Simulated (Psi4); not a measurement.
# CAM-B3LYP/def2-TZVP run of GeH2 (SMILES [GeH2])

What is the vertical singlet–triplet gap of GeH2 at CAM-B3LYP/def2-TZVP? 

The results are computed with Psi4 1.11.

4 further runs of the same task are left out: 4 set aside as unsound or not needed. Runs told in other sessions of the task aren't counted.

## (1) Starting point

The species is GeH2 (3 atoms), meant as a singlet with charge 0. SMILES: `[GeH2]`. The shape is that of a PBE0-D4/def2-TZVP optimisation.

Bond lengths: Ge1–H2 1.595 Å, Ge1–H3 1.594 Å. Angles: H2–Ge1–H3 90.6°.

## (2) The energy at CAM-B3LYP/def2-TZVP

geh2.dat

```
memory 1600 MB

molecule molecule1 {
  0 1
  Ge    -0.570100     0.405100    -0.263700
  H      0.783000     0.743600     0.509000
  H     -0.212900    -1.148700    -0.245300
  symmetry c1
}

set basis def2-TZVP
set puream true
set scf_type pk
set dft_radial_points 99
set dft_spherical_points 590
set d_convergence 1e-05
set e_convergence 1e-05

e, wfn = energy("cam-b3lyp", return_wfn=True)
```

Started as:

```sh
psi4 -n 1 geh2.dat geh2.out
```

geh2.out:

```text
[...]
  Running in c1 symmetry.
[...]
  Nuclear repulsion =   21.473702028079785
[...]
  Multiplicity = 1
[...]
  Nalpha       = 17
  Nbeta        = 17
[...]
    Number of basis functions: 60
[...]
   @RKS iter   1: -2076.79144991450585   -2.15195e+00   5.01491e-02 DIIS/ADIIS
[...]
   @RKS iter   7: -2078.26281517262396   -3.75017e-07   1.99515e-06 DIIS
[...]
    Orbital Energies [Eh]
    ---------------------
    Doubly Occupied:
       1A   -398.814164     2A    -49.850968     3A    -44.376361
       4A    -44.372354     5A    -44.371398     6A     -6.293417
       7A     -4.474972     8A     -4.462580     9A     -4.459322
      10A     -1.295631    11A     -1.292229    12A     -1.289530
      13A     -1.281906    14A     -1.279212    15A     -0.592842
      16A     -0.374355    17A     -0.300965
[...]
  @RKS Final Energy: -2078.26281517262396
   => Energetics <=
    Nuclear Repulsion Energy =             21.4737020280797850
    One-Electron Energy =               -2938.1609050196889257
    Two-Electron Energy =                 900.6570412938337995
    DFT Exchange-Correlation Energy =     -62.2326534748487674
    Empirical Dispersion Energy =           0.0000000000000000
    VV10 Nonlocal Energy =                  0.0000000000000000
    Total Energy =                      -2078.2628151726239594
[...]
 Multipole Moments:
 ------------------------------------------------------------------------------------
     Multipole            Electronic (a.u.)      Nuclear  (a.u.)        Total (a.u.)
 ------------------------------------------------------------------------------------
 L = 1.  Multiply by 2.5417464519 to convert [e a0] to [Debye]
 Dipole X            :         -2.0243510            1.9501117           -0.0742392
 Dipole Y            :          1.3145820           -1.2664574            0.0481246
 Dipole Z            :         -0.0000000           -0.0000000           -0.0000000
 Magnitude           :                                                    0.0884728
[...]
```

Wall time 3.6 s (1 thread of Intel Xeon 6975P-C (Granite Rapids), shared host); peak memory 0.55 GiB.

## (3) The triplet, same level

input.dat

```
memory 1600 MB

molecule molecule1 {
  0 3
  Ge    -0.570100     0.405100    -0.263700
  H      0.783000     0.743600     0.509000
  H     -0.212900    -1.148700    -0.245300
  symmetry c1
}

set globals {
  reference            uks
  puream               true
  scf_type             pk
  dft_radial_points    99
  dft_spherical_points 590
  d_convergence        1e-05
  e_convergence        1e-05
  maxiter              100
}

e_tot, wfn = energy('cam-b3lyp/def2-TZVP', return_wfn=True)
```

Started as:

```sh
psi4 -n 1 input.dat output.dat
```

output.dat:

```text
[...]
  Running in c1 symmetry.
[...]
  Nuclear repulsion =   21.473702028079785
[...]
  Multiplicity = 3
[...]
  Nalpha       = 18
  Nbeta        = 16
[...]
    Number of basis functions: 60
[...]
   @UKS iter   1: -2076.70621952681131   -2.06672e+00   5.03901e-02 ADIIS/DIIS
[...]
   @UKS iter   8: -2078.20603411938328   -1.46161e-06   3.97463e-06 DIIS
[...]
   @S^2 Observed:                2.003069255E+00
[...]
    Orbital Energies [Eh]
    ---------------------
    Alpha Occupied:
       1A   -398.819058     2A    -49.855506     3A    -44.379052
       4A    -44.378877     5A    -44.377198     6A     -6.299650
       7A     -4.474012     8A     -4.473324     9A     -4.469677
      10A     -1.296491    11A     -1.296090    12A     -1.295802
      13A     -1.292458    14A     -1.292156    15A     -0.622818
      16A     -0.396741    17A     -0.353116    18A     -0.245885
    Alpha Virtual:
      19A      0.054100    20A      0.079824    21A      0.194753
      22A      0.212112    23A      0.215978    24A      0.224082
      25A      0.243497    26A      0.308290    27A      0.353517
[...]
  @UKS Final Energy: -2078.20603411938328
   => Energetics <=
    Nuclear Repulsion Energy =             21.4737020280797850
    One-Electron Energy =               -2937.9366062381177471
    Two-Electron Energy =                 900.4711921190324802
    DFT Exchange-Correlation Energy =     -62.2143220283779925
    Empirical Dispersion Energy =           0.0000000000000000
    VV10 Nonlocal Energy =                  0.0000000000000000
    Total Energy =                      -2078.2060341193832755
  UHF NO Occupations:
  HONO-2 :   16  A 1.9992100
  HONO-1 :   17  A 1.0000000
[...]
 Multipole Moments:
 ------------------------------------------------------------------------------------
     Multipole            Electronic (a.u.)      Nuclear  (a.u.)        Total (a.u.)
 ------------------------------------------------------------------------------------
 L = 1.  Multiply by 2.5417464519 to convert [e a0] to [Debye]
 Dipole X            :         -2.1418649            1.9501117           -0.1917532
 Dipole Y            :          1.3909413           -1.2664574            0.1244840
 Dipole Z            :          0.0000000           -0.0000000            0.0000000
 Magnitude           :                                                    0.2286166
[...]
```

Wall time 4.8 s (1 thread of Intel Xeon 6975P-C (Granite Rapids), shared host); peak memory 0.55 GiB.

## (4) What came out

At CAM-B3LYP/def2-TZVP:

| quantity | value |
| --- | --- |
| singlet: total energy | -2078.26282 Eh |
| singlet: dipole moment | 0.22 D |
| singlet: HOMO energy | -8.19 eV |
| singlet: LUMO energy | -1.97 eV |
| singlet: HOMO–LUMO gap | 6.22 eV |
| triplet: total energy | -2078.20603 Eh |
| triplet: dipole moment | 0.58 D |
| triplet: HOMO energy (highest over α and β) | -6.69 eV |
| triplet: LUMO energy (lowest over α and β) | -3.60 eV |
| triplet: ⟨S²⟩ | 2.003 |
| vertical energy of the triplet above the singlet | 1.545 eV |

**Reading.** At this shape the triplet lies 1.55 eV (36 kcal/mol) above the singlet.
